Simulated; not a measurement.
# ThF2 (CdCl2 type): equation of state

Aim: the bulk modulus of ThF2 (CdCl2 type) from energies at several volumes around the relaxed one, with shape and atoms relaxed at each. The cell was built by placing the elements on the sites of a structure type; the runs don't test whether it is the stable form.

Program: an electronic-structure code. Level of theory: DFT PBEsol, scalar-relativistic, plane waves, PAW. These are calculated values, not measurements.

## (1) The structure to begin with

The structure is trigonal, space group R-3m (No. 166). The conventional cell has a = 3.330 Å, b = 3.330 Å, c = 16.581 Å, α = 90.00°, β = 90.00°, γ = 120.00°. Around Th (site symmetry -3m) lie 6 F at 2.48 Å. F (site symmetry 3m) has 3 Th at 2.48 Å as nearest neighbours.

As a file:

```cif
data_structure
_symmetry_space_group_name_H-M 'R-3m:H'
_symmetry_Int_Tables_number 166
_cell_length_a 3.3298
_cell_length_b 3.3298
_cell_length_c 16.5808
_cell_angle_alpha 90.000
_cell_angle_beta 90.000
_cell_angle_gamma 120.000
_cell_volume 159.22
loop_
_atom_site_label
_atom_site_type_symbol
_atom_site_symmetry_multiplicity
_atom_site_Wyckoff_symbol
_atom_site_fract_x
_atom_site_fract_y
_atom_site_fract_z
_atom_site_occupancy
Th1 Th 3 a 0.00000 0.00000 0.00000 1
F1 F 6 c 0.33333 0.66667 0.90549 1
```

This cell comes from an earlier session at PBEsol: 17.691 Å³/atom at -0.11 GPa, on a 12×12×12 mesh.

Volume factors to run: 0.980, 1.020, 0.960, 1.040.

## (2) Volume × 0.980

File input.yaml:

```yaml
crystal:
  lattice:
    - [1.6537479001, 0.9547917953, 5.489847009]
    - [-1.6537479001, 0.9547917953, 5.489847009]
    - [0.0, -1.9095835905, 5.489847009]
  atoms:
    - { symbol: Th, position: [0.0, 0.0, 0.0] }
    - { symbol: F, position: [0.2388207895, 0.2388207895, 0.2388207895] }
    - { symbol: F, position: [0.7611792105, 0.7611792105, 0.7611792105] }
basis:
  ecutwfc: 420
  ecutrho_ratio: 4
kpoints:
  mp_grid: { grid: [12, 12, 12] }
hamiltonian:
  xc: pbesol
scf:
  occupations: { method: gaussian, width: 0.05 }
output:
  forces: true
  stress: true
  eigenvalues: true
relax:
  f_tol: 0.01
  max_steps: 40
  cell: { stress_tol: 0.1, fix: [volume] }
```

On the command line:

```bash
$ dft run input.yaml --threads 4 --pin off --max-ram 4096MiB --backend cpu --events-out ev --progress --plain --runs-dir out
```

Log:

```text
Warning: RAYON_NUM_THREADS=4 ignored (pool sized by the plan → 4); use --threads N
basis.fft_grid_basis auto: the FFT boxes are laid along the combinations [[1, 0, -1], [0, 1, -1], [0, 0, 1]] of the cell's own vectors, 3.307, 3.307 and 5.812 Å long. The dense box has 24×24×40 points. Along the cell's own vectors, as sized, it would have 40×40×40, 2.78 times as many. Of the 12 symmetry operations that the crystal satisfies within crystal.symmetry.tolerance (time reversal apart; of a slab, those that keep its plane) the dense box along the cell's own vectors carries 12, and the one as laid loses 8 of those. basis.fft_grid_basis: typed keeps the cell's own vectors: state it where this run's energies or levels are differenced outside the engine with another run's, or held beside a run that keeps those vectors.
Engine: dft, aarch64-unknown-linux-gnu
Pseudopotentials: kind: paw
Pseudopotential: Th, paw, valence charge 12, recommended cutoff 420 eV (normal), Th.paw
Pseudopotential: F, paw, valence charge 7, recommended cutoff 420 eV (normal), F.paw
Functional definition: PBEsol
  exchange = pbesol_x
  correlation = pbesol_c
Crystal: 3 atoms, lattice volume = 52.010 Å³
Basis set: ecut = 420 eV, 1039 PW (Γ), FFT grids on a1−a3, a2−a3, a3, exchange–correlation on 48×48×80 points (8 copies of the dense FFT grid, shifted against one another)
Bands: 17, of which v1, the nominal top of the filled ones, is band 13 counted from 1 (12 counted from 0)
Symmetry: 12 space group operations
Space group: R-3m (ITA 166), of the structure as read, at distance tolerance 3.7e-5 Å
k-points: 189 of 1728
Non-local potential: Th, projectors of the file, l = 0: 3, l = 1: 2, l = 2: 2, l = 3: 3
Non-local potential: F, projectors of the file, l = 0: 2, l = 1: 2, l = 2: 1
PAW form: soft (Blöchl's): semilocal exchange-correlation on the pseudo side does not see the compensation charge
PAW frozen core: Th, regenerated for the run's functional, and the local potential with it (the file was generated under x = pbe(κ = 0.804, μ = 0.2195149727645171), c = pbe(β = 0.06672455060314922))
PAW frozen core: F, regenerated for the run's functional, and the local potential with it (the file was generated under x = pbe(κ = 0.804, μ = 0.2195149727645171), c = pbe(β = 0.06672455060314922))
PAW one-centre angular grid: Th, 590 points (default); XC on 64 Gauss nodes
PAW one-centre angular grid: F, 110 points (default); XC on 64 Gauss nodes
Initial density: superposition of atomic densities (neutral atoms: chi_scale 0, normalization atom), corrected by the library's trained network
Initial wavefunctions: pseudopotential atomic-orbital guess
Functional: x = pbesol(κ = 0.804, μ = 0.12345679012345678), c = pbesol(β = 0.046)
SCF iter   1: F=—  HF=-14660.231487 eV  |F-HF|=—  |Δ(HF+E_count)|=         —  Δρ=1.14e-2  dr2=3.49e-2  ethr=1.77e-3  ⟨swp⟩=4.7  Hψ=15692  notcnv=0
preconditioner: auto → LDOS  [metal: Δε(μ)=0.004 eV  Ē_g=13.885 eV  σ=0.050 eV  W_gap=0.05  n_scr=16 (ndim 8)  ℏωp=25.2 eV  f_vac=0.118  D(μ)=1.58/eV (n_scr^D=16)  β→1.0]
SCF iter   2: F=—  HF=-14660.235210 eV  |F-HF|=—  |Δ(HF+E_count)|=   3.72e-3  Δρ=1.04e-2  dr2=3.14e-2  ethr=1.34e-4  ⟨swp⟩=2.0  Hψ=7845  notcnv=0  defer=3
SCF iter   3: F=—  HF=-14660.227055 eV  |F-HF|=—  |Δ(HF+E_count)|=   8.16e-3  Δρ=2.82e-3  dr2=2.18e-3  ethr=1.21e-4  ⟨swp⟩=2.1  Hψ=6256  notcnv=0  defer=3
SCF iter   4: F=—  HF=-14660.226681 eV  |F-HF|=—  |Δ(HF+E_count)|=   3.73e-4  Δρ=3.99e-4  dr2=5.46e-5  ethr=8.37e-6  ⟨swp⟩=2.0  Hψ=5598  notcnv=0  defer=3
SCF iter   5: F=—  HF=-14660.226705 eV  |F-HF|=—  |Δ(HF+E_count)|=   2.39e-5  Δρ=8.97e-5  dr2=2.32e-6  ethr=2.10e-7  ⟨swp⟩=2.8  Hψ=5688  notcnv=0  defer=3
SCF iter   6: F=-14660.226707 eV  HF=-14660.226707 eV  |F-HF|=1.53e-8  |Δ(HF+E_count)|=   1.60e-6  Δρ=9.79e-6  dr2=4.23e-8  ethr=3.85e-10  ⟨swp⟩=4.4  Hψ=16441  notcnv=0
SCF 1 converged in 6 iterations: F = -14660.226707 eV  dr2 = 4.23e-8
relax step   1: F+E_penalty+E_count = -14660.22670665 eV  Δ(F+E_penalty+E_count) = +0.000e0 eV  max|allowed force component| = 2.019e-1 eV/Å  Δτ_max = 0.0000 Å  P = +2.016 GPa  Ω = 52.010 Å³  fix = [volume]  reactions: volume +2.016 GPa  (6 SCF iters, dr2 threshold 1.00e-7 eV, accepted)
Basis set: ecut = 420 eV, 1033 PW (Γ), FFT grids on a1−a3, a2−a3, a3, exchange–correlation on 48×48×80 points (8 copies of the dense FFT grid, shifted against one another)
Initial density: handed on by an earlier stage of this run
Initial wavefunctions: those handed on with the density
iter 1 solved again at ethr=9.47e-5 eV; its pass at ethr=3.10e-3 eV (dr2=2.46e-2 eV) is discarded
SCF iter   1: F=—  HF=-14660.232658 eV  |F-HF|=—  |Δ(HF+E_count)|=         —  Δρ=9.87e-3  dr2=2.42e-2  ethr=9.47e-5  ⟨swp⟩=1.0  Hψ=25959  notcnv=0
preconditioner: auto → LDOS  [metal: Δε(μ)=0.007 eV  Ē_g=13.624 eV  σ=0.050 eV  W_gap=0.08  n_scr=16 (ndim 8)  ℏωp=25.2 eV  f_vac=0.096  D(μ)=2.19/eV (n_scr^D=22)  β→1.0]
SCF iter   2: F=—  HF=-14660.225304 eV  |F-HF|=—  |Δ(HF+E_count)|=   7.35e-3  Δρ=5.04e-3  dr2=7.66e-3  ethr=9.32e-5  ⟨swp⟩=2.1  Hψ=6279  notcnv=0
SCF iter   3: F=—  HF=-14660.222503 eV  |F-HF|=—  |Δ(HF+E_count)|=   2.80e-3  Δρ=9.51e-4  dr2=1.96e-4  ethr=2.95e-5  ⟨swp⟩=2.1  Hψ=5307  notcnv=0
SCF iter   4: F=—  HF=-14660.222456 eV  |F-HF|=—  |Δ(HF+E_count)|=   4.70e-5  Δρ=2.87e-4  dr2=2.47e-5  ethr=7.54e-7  ⟨swp⟩=2.0  Hψ=5456  notcnv=0
SCF iter   5: F=—  HF=-14660.222453 eV  |F-HF|=—  |Δ(HF+E_count)|=   2.72e-6  Δρ=8.28e-5  dr2=2.19e-6  ethr=9.49e-8  ⟨swp⟩=2.0  Hψ=4341  notcnv=0
SCF iter   6: F=-14660.222453 eV  HF=-14660.222453 eV  |F-HF|=4.39e-8  |Δ(HF+E_count)|=   5.72e-8  Δρ=1.49e-5  dr2=8.49e-8  ethr=1.15e-9  ⟨swp⟩=7.1  Hψ=16529  notcnv=0
SCF 2 converged in 6 iterations: F = -14660.222453 eV  dr2 = 8.49e-8
relax step   2: F+E_penalty+E_count = -14660.22245345 eV  Δ(F+E_penalty+E_count) = +4.253e-3 eV  max|allowed force component| = 3.331e-1 eV/Å  Δτ_max = 0.0604 Å  P = -1.535 GPa  Ω = 52.010 Å³  fix = [volume]  (6 SCF iters, dr2 threshold 3.00e-7 eV, rejected (line search))
iter 1 solved again at ethr=3.49e-5 eV; its pass at ethr=3.10e-3 eV (dr2=9.07e-3 eV) is discarded
SCF iter   1: F=—  HF=-14660.236479 eV  |F-HF|=—  |Δ(HF+E_count)|=         —  Δρ=6.10e-3  dr2=9.33e-3  ethr=3.49e-5  ⟨swp⟩=1.2  Hψ=23347  notcnv=0
preconditioner: auto → LDOS  [metal: Δε(μ)=0.005 eV  Ē_g=13.771 eV  σ=0.050 eV  W_gap=0.06  n_scr=16 (ndim 8)  ℏωp=25.2 eV  f_vac=0.109  D(μ)=1.71/eV (n_scr^D=16)  β→1.0]
SCF iter   2: F=—  HF=-14660.233456 eV  |F-HF|=—  |Δ(HF+E_count)|=   3.02e-3  Δρ=2.76e-3  dr2=2.26e-3  ethr=3.49e-5  ⟨swp⟩=2.0  Hψ=6241  notcnv=0
SCF iter   3: F=—  HF=-14660.232447 eV  |F-HF|=—  |Δ(HF+E_count)|=   1.01e-3  Δρ=2.85e-4  dr2=1.31e-5  ethr=8.69e-6  ⟨swp⟩=2.0  Hψ=4733  notcnv=0
SCF iter   4: F=—  HF=-14660.232479 eV  |F-HF|=—  |Δ(HF+E_count)|=   3.26e-5  Δρ=2.23e-4  dr2=1.51e-5  ethr=5.04e-8  ⟨swp⟩=2.0  Hψ=5486  notcnv=0
SCF iter   5: F=—  HF=-14660.232476 eV  |F-HF|=—  |Δ(HF+E_count)|=   3.09e-6  Δρ=2.88e-5  dr2=2.30e-7  ethr=5.04e-8  ⟨swp⟩=2.0  Hψ=5428  notcnv=0
SCF iter   6: F=—  HF=-14660.232476 eV  |F-HF|=—  |Δ(HF+E_count)|=   5.37e-7  Δρ=5.32e-6  dr2=1.03e-8  ethr=8.85e-10  ⟨swp⟩=2.0  Hψ=4549  notcnv=0
SCF iter   7: F=—  HF=-14660.232476 eV  |F-HF|=—  |Δ(HF+E_count)|=  8.33e-10  Δρ=9.46e-7  dr2=3.01e-10  ethr=3.97e-11  ⟨swp⟩=2.0  Hψ=5514  notcnv=0
SCF iter   8: F=-14660.232476 eV  HF=-14660.232476 eV  |F-HF|=3.64e-12  |Δ(HF+E_count)|=  6.37e-11  Δρ=1.80e-7  dr2=1.10e-11  ethr=1.00e-12  ⟨swp⟩=5.1  Hψ=12798  notcnv=0
SCF 3 converged in 8 iterations: F = -14660.232476 eV  dr2 = 1.10e-11
relax step   3: F+E_penalty+E_count = -14660.23247576 eV  Δ(F+E_penalty+E_count) = -5.769e-3 eV  max|allowed force component| = 2.108e-2 eV/Å  Δτ_max = 0.0228 Å  P = +0.578 GPa  Ω = 52.010 Å³  energy of the carried Pulay correction = -7.786e-17 eV  fix = [volume]  reactions: volume +0.578 GPa  (8 SCF iters, accepted)
[... 8 lines left out ...]
relax step   4: F+E_penalty+E_count = -14660.23299578 eV  Δ(F+E_penalty+E_count) = -5.200e-4 eV  max|allowed force component| = 1.124e-2 eV/Å  Δτ_max = 0.0071 Å  P = +0.112 GPa  Ω = 52.010 Å³  fix = [volume]  reactions: volume +0.112 GPa  (5 SCF iters, dr2 threshold 2.10e-7 eV, accepted)
[... 8 lines left out ...]
relax step   5: F+E_penalty+E_count = -14660.23302279 eV  Δ(F+E_penalty+E_count) = -2.701e-5 eV  max|allowed force component| = 3.492e-4 eV/Å  Δτ_max = 0.0002 Å  P = +0.111 GPa  Ω = 52.010 Å³  fix = [volume]  reactions: volume +0.111 GPa  (5 SCF iters, dr2 threshold 2.78e-8 eV, accepted)
Initial wavefunctions: pseudopotential atomic-orbital guess (no wavefunctions were taken with the density)
iter 1 solved again at ethr=3.45e-8 eV; its pass at ethr=3.10e-3 eV (dr2=8.96e-6 eV) is discarded
SCF iter   1: F=—  HF=-14660.233326 eV  |F-HF|=—  |Δ(HF+E_count)|=         —  Δρ=1.04e-4  dr2=6.66e-7  ethr=3.45e-8  ⟨swp⟩=4.4  Hψ=27516  notcnv=0
SCF iter   2: F=—  HF=-14660.233355 eV  |F-HF|=—  |Δ(HF+E_count)|=   2.94e-5  Δρ=1.26e-5  dr2=3.43e-8  ethr=2.56e-9  ⟨swp⟩=2.0  Hψ=5431  notcnv=0
SCF iter   3: F=—  HF=-14660.233355 eV  |F-HF|=—  |Δ(HF+E_count)|=  7.26e-10  Δρ=1.01e-5  dr2=3.13e-8  ethr=1.32e-10  ⟨swp⟩=2.0  Hψ=5485  notcnv=0
SCF iter   4: F=—  HF=-14660.233355 eV  |F-HF|=—  |Δ(HF+E_count)|=   7.72e-9  Δρ=2.34e-6  dr2=1.70e-9  ethr=1.20e-10  ⟨swp⟩=2.0  Hψ=4348  notcnv=0
SCF iter   5: F=-14660.233355 eV  HF=-14660.233355 eV  |F-HF|=5.46e-11  |Δ(HF+E_count)|=  4.17e-10  Δρ=5.44e-7  dr2=8.70e-11  ethr=1.00e-12  ⟨swp⟩=4.7  Hψ=15917  notcnv=0
SCF 6 converged in 5 iterations: F = -14660.233355 eV  dr2 = 8.70e-11
relax step   6: F+E_penalty+E_count = -14660.23335527 eV  Δ(F+E_penalty+E_count) = -3.325e-4 eV  max|allowed force component| = 6.172e-5 eV/Å  Δτ_max = 0.0000 Å  P = +0.120 GPa  Ω = 52.010 Å³  fix = [volume]  reactions: volume +0.120 GPa  stress off target by 9.98e-2 GPa on what of the cell is left free  SCF on the basis re-selected at this cell (its energy is not comparable with the rows above)  (5 SCF iters)
basis re-selected at this cell: Δ(F+E_penalty+E_count) = -3.325e-4 eV, ΔP = +0.009 GPa vs the last step (what re-selecting the basis moved, of the pressure what is left beyond the Pulay correction that the steps carried, after the strain that the cell walked since its last selection, with what the two solves' SCF thresholds leave and, on support functions, any second-order correction that the steps lacked; it is no measure of the basis error at this ecutwfc). This SCF's stress stands 9.98e-2 GPa from its target on what of the cell is left free (relax.cell.stress_tol is 1.00e-1 GPa) and its largest allowed force component is 6.17e-5 eV/Å (relax.f_tol is 1.00e-2 eV/Å): within both
SCF converged after 5 iterations
Free energy (F): -14660.233355 eV
Harris-Foulkes:  -14660.233355 eV  (|F-HF|=5.46e-11)
Internal energy: -14660.231263 eV  (E = F + TS)
E sigma→0 (E₀):  -14660.232309 eV
Entropy (-TS):   -0.002092 eV (-0.697 meV/atom)
Fermi energy:    11.561666 eV
--- Per-component energies (eV) ---
  E_band       = -69.294476
  E_kinetic    = 641.446195
  E_local      = -1607.850651  (includes V_loc(G=0)·N_el)
  E_nonlocal   = 308.522288
  E_hartree    = 574.993343
  E_xc         = -544.232036
  E_vxc        = -382.095342  (∫ρ·V_xc dr)
  E_paw        = -12261.525319  (= ΣΔE_a)
  E_vpaw       = -179.307332  (= ΣTr[D̂ρ^β])
  E_aug_tail   = 0.004014  (compensation charges beyond the density's cutoff)
  E_ewald      = -1771.811311
  E_core_change = 0.222214  (= ΣΔE_core)
  E_smearing   = -0.002092  (= −TS)
  E_closure    = 0.000000  (closes the sum)
  Σ components = -14660.233355   (vs F -14660.233355, Δ=0.00e0)
--- Forces (eV/Å), atoms counted from 1 ---
  atom   1  Th     0.00000000     0.00000000    -0.00000000
  atom   2  F     -0.00000000     0.00000000     0.00006172
  atom   3  F      0.00000000    -0.00000000    -0.00006172
  max |Σ_I F_I| component: 2.31e-18 eV/Å
--- Stress (GPa, compression-positive) ---
        0.169452       0.000000       0.000000
        0.000000       0.169452      -0.000000
        0.000000      -0.000000       0.019816
  P = ⅓ Tr σ = 0.1196 GPa (1.196 kbar)
--- Band table (eV; the first three rows and the last of 189) ---
  k-point 0: bands = ["-28.5035", "-13.9607", "-13.5770", "-5.7331", "-4.8885", "-4.8885", "3.7743", "4.6184", "4.6184", "5.1678", "5.1678", "5.2895", "10.5730", "11.9288", "13.1517", "13.7060", "13.7060"]
  k-point 1: bands = ["-28.4791", "-13.9397", "-13.5936", "-5.7657", "-5.1136", "-4.9507", "3.9200", "4.5897", "4.6191", "5.0654", "5.1845", "5.3136", "10.8402", "11.7246", "13.2641", "13.5142", "13.7102"]
  k-point 2: bands = ["-28.4115", "-13.8826", "-13.6420", "-5.8872", "-5.6340", "-5.1158", "4.0766", "4.6048", "4.6632", "4.8852", "5.2379", "5.3328", "11.1122", "11.6683", "13.2782", "13.4770", "13.7844"]
  k-point 188: bands = ["-28.5030", "-14.1123", "-13.4190", "-5.7193", "-4.8901", "-4.8901", "4.3713", "4.4610", "4.7309", "4.7309", "5.0556", "5.0556", "10.7835", "11.9028", "13.7597", "13.7597", "13.8403"]
--- Relaxed structure (5 steps of the walk, 4 accepted, 1 SCFs on fresh bases) ---
  F+E_penalty+E_count = -14660.23335527 eV   max|allowed force component| = 6.172e-5 eV/Å   (the final SCF, on the basis selected at the relaxed cell)
  cell:  # Å, volume = 52.0103 Å³
    - [1.6645943136697054, 0.9610539751051751, 5.418536955706588]
    - [-1.6645943136697054, 0.9610539751051751, 5.418536955706588]
    - [9.072181440165365e-34, -1.9221079501609992, 5.418536955715342]
  atoms:
    - { symbol: Th, position: [-3.620691031398191e-20, -3.620691031398212e-20, -3.62069103121588e-20] }
    - { symbol: F, position: [0.2369965133479238, 0.2369965133479238, 0.23699651334792382] }
    - { symbol: F, position: [0.7630034866520763, 0.7630034866520763, 0.7630034866520761] }
```

Run time: 17 s. Hardware: 4 threads of Arm Neoverse V1, shared host; peak memory 0.48 GiB.

How the relaxation went:

```tsv
step	energy from step 1 (meV/atom)	largest force component (eV/Å)	pressure (GPa)	volume (Å³/atom)
1	0.0	0.202	2.02	17.337
2	1.4	0.333	-1.54	17.337
3	-1.9	0.021	0.58	17.337
4	-2.1	0.011	0.11	17.337
5	-2.1	0.000	0.11	17.337
6	-2.2	0.000	0.12	17.337
```

Step 1 is the start. Step 2 was tried and not accepted. Step 6 repeats the geometry before it on a plane-wave basis chosen anew for the final cell, which shifts the energy by -0.1 meV/atom.

Result: volume 17.337 Å³/atom, pressure 0.12 GPa, metallic.

[end of part 1 of 4]
